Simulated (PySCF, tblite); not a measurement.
# C₆H₁₀BNP−: geometry, infrared bands and NMR shifts

What infrared bands and NMR shifts should C₆H₁₀BNP− (`CB(C)[P-]n1cccc1`) show?

The runs use tblite 0.8.0 and PySCF 2.14.0, with density-fitted response routines of our own; the level of theory stands in each step. All values are computed, except where a source is named. Atoms are numbered from 0 throughout.

**1. The molecule as given**

19 atoms, charge -1, multiplicity 1; geometry from: force field or distance geometry start.

Bonds of the start (Å): C0–B1 1.58, B1–C2 1.59, B1–P3 1.89, P3–N4 1.74, N4–C5 1.35, C5–C6 1.39, C6–C7 1.39, C7–C8 1.38, C8–N4 1.34, C0–H9 1.12, C0–H10 1.11, C0–H11 1.10, C2–H12 1.11, C2–H13 1.11, C2–H14 1.10, C5–H15 1.07, C6–H16 1.08, C7–H17 1.07, C8–H18 1.09.

**2. Relaxing the molecule with GFN2-xTB**

The job: settings as JSON, then the geometry in Å.

```
{"job": {"kind": "relax", "xc": "GFN2-xTB", "basis": "xTB"}, "charge": -1, "multiplicity": 1}
C     -2.329100    -0.045400    -1.282800
B     -1.792700    -0.262900     0.182000
C     -2.148600     0.757600     1.349200
P     -0.464400    -1.567200     0.483200
N      1.107700    -0.870600     0.193600
C      1.719900    -0.806400    -1.008800
C      2.900500    -0.089200    -0.880200
C      2.987400     0.304500     0.452300
C      1.857700    -0.192700     1.076300
H     -3.048500     0.811800    -1.297600
H     -2.866700    -0.959700    -1.624200
H     -1.492500     0.166000    -1.962700
H     -1.870900     1.787100     1.046100
H     -3.247000     0.729300     1.528800
H     -1.624900     0.506200     2.283000
H      1.337500    -1.236700    -1.908700
H      3.611200     0.134100    -1.657900
H      3.766100     0.883600     0.900300
H      1.587300    -0.040000     2.120400
```

Launch:

```bash
OMP_NUM_THREADS=1 python probes_run.py task.json out
```

One launch serves the whole session: the jobs run in the order shown.

Standard output:

```text
step      E/eV     max force
  0    -673.86990    1.788
  1    -674.01810    1.328
  2    -674.11978    0.670
  3    -674.16544    0.473
  4    -674.18496    0.348
  5    -674.19426    0.255
  6    -674.20369    0.311
  7    -674.21219    0.305
  8    -674.22135    0.295
  9    -674.23004    0.293
 10    -674.23800    0.255
 11    -674.24625    0.291
 12    -674.25533    0.374
 13    -674.26423    0.329
 14    -674.27106    0.160
 15    -674.27620    0.174
 16    -674.28196    0.265
 17    -674.28888    0.312
 18    -674.29574    0.215
 19    -674.30282    0.200
 20    -674.31207    0.235
 21    -674.32544    0.398
 22    -674.34334    0.439
 23    -674.36565    0.484
 24    -674.39415    0.395
 25    -674.43191    0.719
 26    -674.48138    0.966
 27    -674.53873    0.767
 28    -674.58867    0.560
 29    -674.62910    0.410
 30    -674.66100    0.676
 31    -674.69808    0.724
 32    -674.72934    0.551
 33    -674.75896    0.494
 34    -674.78321    0.343
 35    -674.83407    0.385
 36    -674.85024    0.314
 37    -674.87298    0.321
 38    -674.88776    0.347
 39    -674.91061    0.338
 40    -674.93416    0.330
 41    -674.95701    0.431
 42    -674.98522    0.536
 43    -675.01520    0.536
 44    -675.05298    0.439
 45    -675.08411    0.378
 46    -675.11556    0.381
 47    -675.13964    0.381
 48    -675.17026    0.329
 49    -675.19054    0.356
 50    -675.21253    0.378
 51    -675.22884    0.295
 52    -675.24640    0.282
 53    -675.25831    0.232
 54    -675.27261    0.272
 55    -675.28120    0.213
 56    -675.28731    0.210
 57    -675.29244    0.173
 58    -675.29928    0.150
 59    -675.30406    0.149
 60    -675.30725    0.127
 61    -675.30897    0.079
 62    -675.31016    0.081
 63    -675.31136    0.120
 64    -675.31304    0.133
 65    -675.31509    0.106
 66    -675.31713    0.126
 67    -675.31952    0.139
 68    -675.32227    0.150
 69    -675.32502    0.163
 70    -675.32730    0.104
 71    -675.32924    0.105
 72    -675.33127    0.120
 73    -675.33346    0.115
 74    -675.33527    0.102
 75    -675.33641    0.057
 76    -675.33725    0.068
 77    -675.33810    0.083
 78    -675.33903    0.087
 79    -675.33982    0.065
 80    -675.34055    0.060
 81    -675.34139    0.068
 82    -675.34236    0.077
 83    -675.34324    0.069
 84    -675.34397    0.064
 85    -675.34469    0.054
 86    -675.34549    0.077
 87    -675.34622    0.075
 88    -675.34675    0.060
 89    -675.34710    0.045
 90    -675.34735    0.038
 91    -675.34752    0.031
 92    -675.34764    0.030
 93    -675.34772    0.025
 94    -675.34778    0.017
 95    -675.34783    0.015
 96    -675.34787    0.018
 97    -675.34791    0.023
 98    -675.34796    0.020
 99    -675.34802    0.016
100    -675.34807    0.013
101    -675.34811    0.012
102    -675.34814    0.011
103    -675.34817    0.010
```

Along the way: (not every step is listed)

| step | energy from step 0 (eV) | largest force (eV/Å) |
| --- | --- | --- |
| 0 | 0.0000 | 1.7883 |
| 1 | -0.1482 | 1.3281 |
| 2 | -0.2499 | 0.6696 |
| 3 | -0.2955 | 0.4729 |
| 4 | -0.3151 | 0.3479 |
| 5 | -0.3244 | 0.2551 |
| 6 | -0.3338 | 0.3108 |
| 7 | -0.3423 | 0.3046 |
| 8 | -0.3514 | 0.2954 |
| 17 | -0.4190 | 0.3117 |
| 26 | -0.6115 | 0.9662 |
| 35 | -0.9642 | 0.3854 |
| 44 | -1.1831 | 0.4394 |
| 53 | -1.3884 | 0.2323 |
| 62 | -1.4403 | 0.0810 |
| 71 | -1.4593 | 0.1051 |
| 80 | -1.4706 | 0.0597 |
| 89 | -1.4772 | 0.0451 |
| 98 | -1.4781 | 0.0201 |
| 99 | -1.4781 | 0.0162 |
| 100 | -1.4782 | 0.0131 |
| 101 | -1.4782 | 0.0121 |
| 102 | -1.4782 | 0.0109 |
| 103 | -1.4783 | 0.0099 |

Close pairs (by a distance rule), those that changed most:

| bond | before (Å) | after (Å) | change (Å) |
| --- | --- | --- | --- |
| B1–P3 | 1.886 | 1.810 | -0.076 |
| C0–B1 | 1.575 | 1.610 | +0.035 |
| P3–N4 | 1.744 | 1.779 | +0.035 |
| C0–H9 | 1.119 | 1.093 | -0.026 |
| C0–H10 | 1.114 | 1.091 | -0.024 |
| C2–H13 | 1.113 | 1.093 | -0.020 |
| C5–C6 | 1.387 | 1.372 | -0.016 |
| C2–H12 | 1.109 | 1.093 | -0.015 |

The final coordinates are the input of the step that follows.

**3. Vibrational analysis with GFN2-xTB**

The job: settings as JSON, then the geometry in Å.

```
{"job": {"kind": "ir", "xc": "GFN2-xTB", "basis": "xTB"}, "charge": -1, "multiplicity": 1}
C     -3.169379    -0.460899    -0.659909
B     -1.616892    -0.192217    -0.326737
C     -1.267944     1.277797     0.215470
P     -0.448141    -1.542040    -0.621638
N      1.081260    -0.792833    -0.108058
C      2.077355    -0.391448    -0.933053
C      3.131890     0.065071    -0.184038
C      2.757914    -0.075292     1.164908
C      1.495148    -0.610752     1.168844
H     -3.803192    -0.281035     0.212152
H     -3.358060    -1.482437    -0.991928
H     -3.527594     0.206948    -1.447566
H     -1.480942     2.031915    -0.546649
H     -1.878302     1.534486     1.085306
H     -0.224462     1.398330     0.503208
H      1.958482    -0.454856    -1.998916
H      4.062840     0.458062    -0.556820
H      3.347969     0.186559     2.026951
H      0.852246    -0.866107     1.991014
```

Standard output:

```text
mode    cm-1     km/mol
  1     -14.8      0.83
  2      53.9      0.07
  3      77.8      0.43
  4      82.1      0.18
  5     109.8      0.10
  6     211.6      0.92
  7     251.8      0.04
  8     264.5      1.04
  9     311.3      0.41
 10     315.8      4.12
 11     458.6      8.47
 12     578.0      0.01
 13     590.8      1.44
 14     597.7      0.98
 15     768.2      2.37
 16     770.8      8.68
 17     786.7      0.11
 18     795.6      0.20
 19     797.6      0.02
 20     823.9      0.17
 21     843.7      0.08
 22     846.6      0.66
 23     889.8     68.61
 24     907.9      0.26
 25    1057.8     30.90
 26    1062.2     78.51
 27    1075.0      0.29
 28    1102.0     19.65
 29    1112.5    236.15
 30    1195.4      0.13
 31    1244.5     24.98
 32    1366.2      0.67
 33    1381.3      1.05
 34    1391.9      0.96
 35    1415.9      0.62
 36    1468.4    102.97
 37    1521.6      0.32
 38    1522.5      0.31
 39    1527.7      4.90
 40    1529.1      4.16
 41    1529.9      0.49
 42    2938.9      0.72
 43    2944.5    207.58
 44    2953.1      1.49
 45    2961.5    275.01
 46    2991.8     57.60
 47    3012.3     37.69
 48    3083.3     63.82
 49    3097.0    208.95
 50    3128.5    102.85
 51    3132.4      4.20
```

Which atoms move in the most intense modes:

| cm⁻¹ | km/mol | atoms |
| --- | --- | --- |
| 890 | 68.6 | B1 21 %, H11 16 %, H12 15 %, H9 13 % |
| 1062 | 78.5 | B1 20 %, H15 14 %, H17 14 %, H18 13 % |
| 1112 | 236.2 | B1 64 % |
| 1468 | 103.0 | C5 29 %, C8 29 %, N4 12 % |
| 2944 | 207.6 | H11 28 %, H13 23 %, H9 23 %, H12 17 % |
| 2962 | 275.0 | H12 25 %, H13 23 %, H9 22 %, H11 21 % |
| 3097 | 208.9 | H17 45 %, H16 39 % |
| 3128 | 102.8 | H18 55 %, H15 35 % |

**4. Nuclear shieldings: PBE0/pcSseg-1**

The job, as its differences from that of step 3:

```diff
@@ -1,2 +1,2 @@
-{"job": {"kind": "ir", "xc": "GFN2-xTB", "basis": "xTB"}, "charge": -1, "multiplicity": 1}
+{"job": {"kind": "nmr", "xc": "PBE0", "basis": "pcSseg-1"}, "charge": -1, "multiplicity": 1}
 C     -3.169379    -0.460899    -0.659909
```

Level: GIAO PBE0/pcSseg-1 NMR shielding, non-relativistic, gas phase.

Standard output:

```text
coarse grid: 16488 points
cycle   1  E = -654.9334432311  dE =  1.311e+00  |g| = 6.232e-01  |ddm| = 4.117e+00
cycle   2  E = -654.9012828792  dE =  3.216e-02  |g| = 7.351e-01  |ddm| = 1.679e+00
cycle   3  E = -655.0495407797  dE = -1.483e-01  |g| = 1.268e-01  |ddm| = 9.102e-01
cycle   4  E = -655.0543108029  dE = -4.770e-03  |g| = 4.749e-02  |ddm| = 2.478e-01
cycle   5  E = -655.0547677842  dE = -4.570e-04  |g| = 2.035e-02  |ddm| = 5.961e-02
cycle   6  E = -655.0548687229  dE = -1.009e-04  |g| = 4.077e-03  |ddm| = 2.630e-02
cycle   7  E = -655.0548718570  dE = -3.134e-06  |g| = 1.320e-03  |ddm| = 5.066e-03
final grid: 155096 points
cycle   8  E = -655.1037045288  dE = -4.339e-05  |g| = 1.008e-02  |ddm| = 4.283e-02
cycle   9  E = -655.1036880467  dE =  1.648e-05  |g| = 1.288e-02  |ddm| = 2.265e-02
cycle  10  E = -655.1037306694  dE = -4.262e-05  |g| = 1.097e-03  |ddm| = 1.439e-02
cycle  11  E = -655.1037310103  dE = -3.409e-07  |g| = 2.736e-04  |ddm| = 1.826e-03
cycle  12  E = -655.1037310293  dE = -1.891e-08  |g| = 7.781e-05  |ddm| = 3.730e-04
cycle  13  E = -655.1037310307  dE = -1.445e-09  |g| = 3.384e-05  |ddm| = 1.416e-04
cycle  14  E = -655.1037310310  dE = -2.669e-10  |g| = 1.205e-05  |ddm| = 4.285e-05
converged SCF energy = -655.1037310310

GIAO shielding tensors (ppm)
atom      isotropic    diamagn.    paramagn.     s11        s22        s33       span
  0 C      178.960     248.749     -69.789    164.734    184.869    187.276     22.542
  1 B       32.917     192.838    -159.921    -70.047     45.804    122.994    193.041
  2 C      179.359     250.749     -71.390    167.833    184.798    185.444     17.611
  3 P      143.670     969.195    -825.526     27.211    151.730    252.069    224.858
  4 N       59.488     327.847    -268.359    -37.326     19.492    196.299    233.625
  5 C       56.421     248.554    -192.133    -18.164     66.356    121.071    139.235
  6 C       80.125     257.931    -177.806      0.625     79.804    159.946    159.321
  7 C       80.117     257.608    -177.491      0.970     79.353    160.026    159.056
  8 C       54.367     249.756    -195.389    -20.046     65.400    117.748    137.793
  9 H       31.743      30.359       1.384     28.151     29.668     37.409      9.258
 10 H       31.184      30.915       0.270     27.328     30.463     35.762      8.434
 11 H       31.657      30.291       1.366     28.349     29.201     37.421      9.073
 12 H       31.931      32.311      -0.380     28.102     29.651     38.041      9.939
 13 H       32.000      32.359      -0.360     28.075     30.084     37.840      9.764
 14 H       30.866      34.244      -3.378     24.876     29.692     38.028     13.152
 15 H       25.118      32.208      -7.090     21.897     25.440     28.016      6.119
 16 H       25.892      32.340      -6.447     23.817     25.799     28.061      4.243
 17 H       25.882      32.731      -6.849     23.771     25.887     27.988      4.217
 18 H       25.152      32.982      -7.830     22.044     25.006     28.407      6.363
```

Run time: 41 s. Hardware: 1 thread of Arm Neoverse V2, shared host; peak memory 0.93 GiB.

The references, computed at this level on geometries of the same kind, shield at (ppm): 1H TMS 31.72, 13C TMS 186.9, 15N NH3 267.7, 31P H3PO4 318.4, 11B BF3·OEt2 100.1. Their shielding less the atom's gives the shift. The references are single molecules in the gas phase, so shifts against H2O, NH3, PH3, H3PO4 or CFCl3 are not on the usual liquid scales and can be off by tens of ppm. Atoms listed in one row are averaged.

| atoms | environment | σ (ppm) | δ (ppm) |
| --- | --- | --- | --- |
| C5, C8 | aromatic CH next to a ring nitrogen | 55.4 | 131.5 |
| C6, C7 | aromatic CH | 80.1 | 106.8 |
| C0, C2 | methyl carbon bonded to B | 179.2 | 7.8 |
| H15, H18 | hydrogen on an aromatic CH next to a ring nitrogen | 25.13 | 6.58 |
| H16, H17 | hydrogen on an aromatic CH | 25.89 | 5.83 |
| H9, H10, H11, H12, H13, H14 | hydrogen on a methyl carbon bonded to B | 31.56 | 0.15 |
| B1 | boron bonded to 2 C, P | 32.9 | 67.2 |
| P3 | phosphorus bonded to B, N | 143.7 | 174.7 |
| N4 | pyrrole-type ring nitrogen | 59.5 | 208.2 |

Charges from the same density, by scheme (e):

| atoms | Mulliken | IAO | Hirshfeld | ESP fit |
| --- | --- | --- | --- | --- |
| C0, C2 | -0.48 | -0.55 | -0.22 | -0.76 |
| B1 | 0.10 | -0.11 | -0.01 | 0.54 |
| P3 | -0.12 | -0.08 | -0.25 | -0.79 |
| N4 | -0.62 | -0.21 | -0.06 | 0.37 |
| C5, C8 | 0.16 | -0.12 | -0.06 | -0.20 |
| C6, C7 | -0.20 | -0.26 | -0.14 | -0.32 |

Mayer bond orders: C0–B1 0.95, B1–C2 0.98, B1–P3 1.64, P3–N4 0.73, N4–C5 1.20, C5–C6 1.48, C6–C7 1.35, C7–C8 1.48, C8–N4 1.20.

Ring of atoms N4, C5, C6, C7, C8: NICS(0) -13.4, NICS(1) -10.8, NICS(1)zz -30.6 ppm (means of both faces).

**5. Outcome**

| quantity | value |
| --- | --- |
| strongest single infrared mode (GFN2-xTB) | 2962 cm⁻¹, 275 km/mol |
| zero-point energy (GFN2-xTB) | 92.8 kcal/mol |
| 13C shifts against TMS (PBE0/pcSseg-1, means over atoms taken as alike) | 131.5, 106.8, 7.8 ppm |
| 1H shifts against TMS (PBE0/pcSseg-1, means over atoms taken as alike) | 6.58, 5.83, 0.15 ppm |
| 11B shifts against BF3·OEt2 (PBE0/pcSseg-1) | 67.2 ppm |
| 31P shifts against H3PO4 (PBE0/pcSseg-1) | 174.7 ppm |
| 15N shifts against NH3 (PBE0/pcSseg-1) | 208.2 ppm |

In words: Relaxing lowered the energy by 1.478 eV in 103 steps; the close pair that moved most is B1–P3, from 1.886 to 1.810 Å. The lowest mode is slightly imaginary (15i cm⁻¹), a soft motion within the noise of the Hessian, so the minimum is not strictly shown. The strongest single mode, at 2962 cm⁻¹, has its largest shares on H12, H13, H9 and H11 (the list is cut at 4 atoms). Unscaled tight-binding wavenumbers are off by several per cent, some by more. Its intensities can rank the bands wrongly. NICS(1)zz of -31 ppm above the planar ring from N4 marks a diatropic (aromatic) ring current.
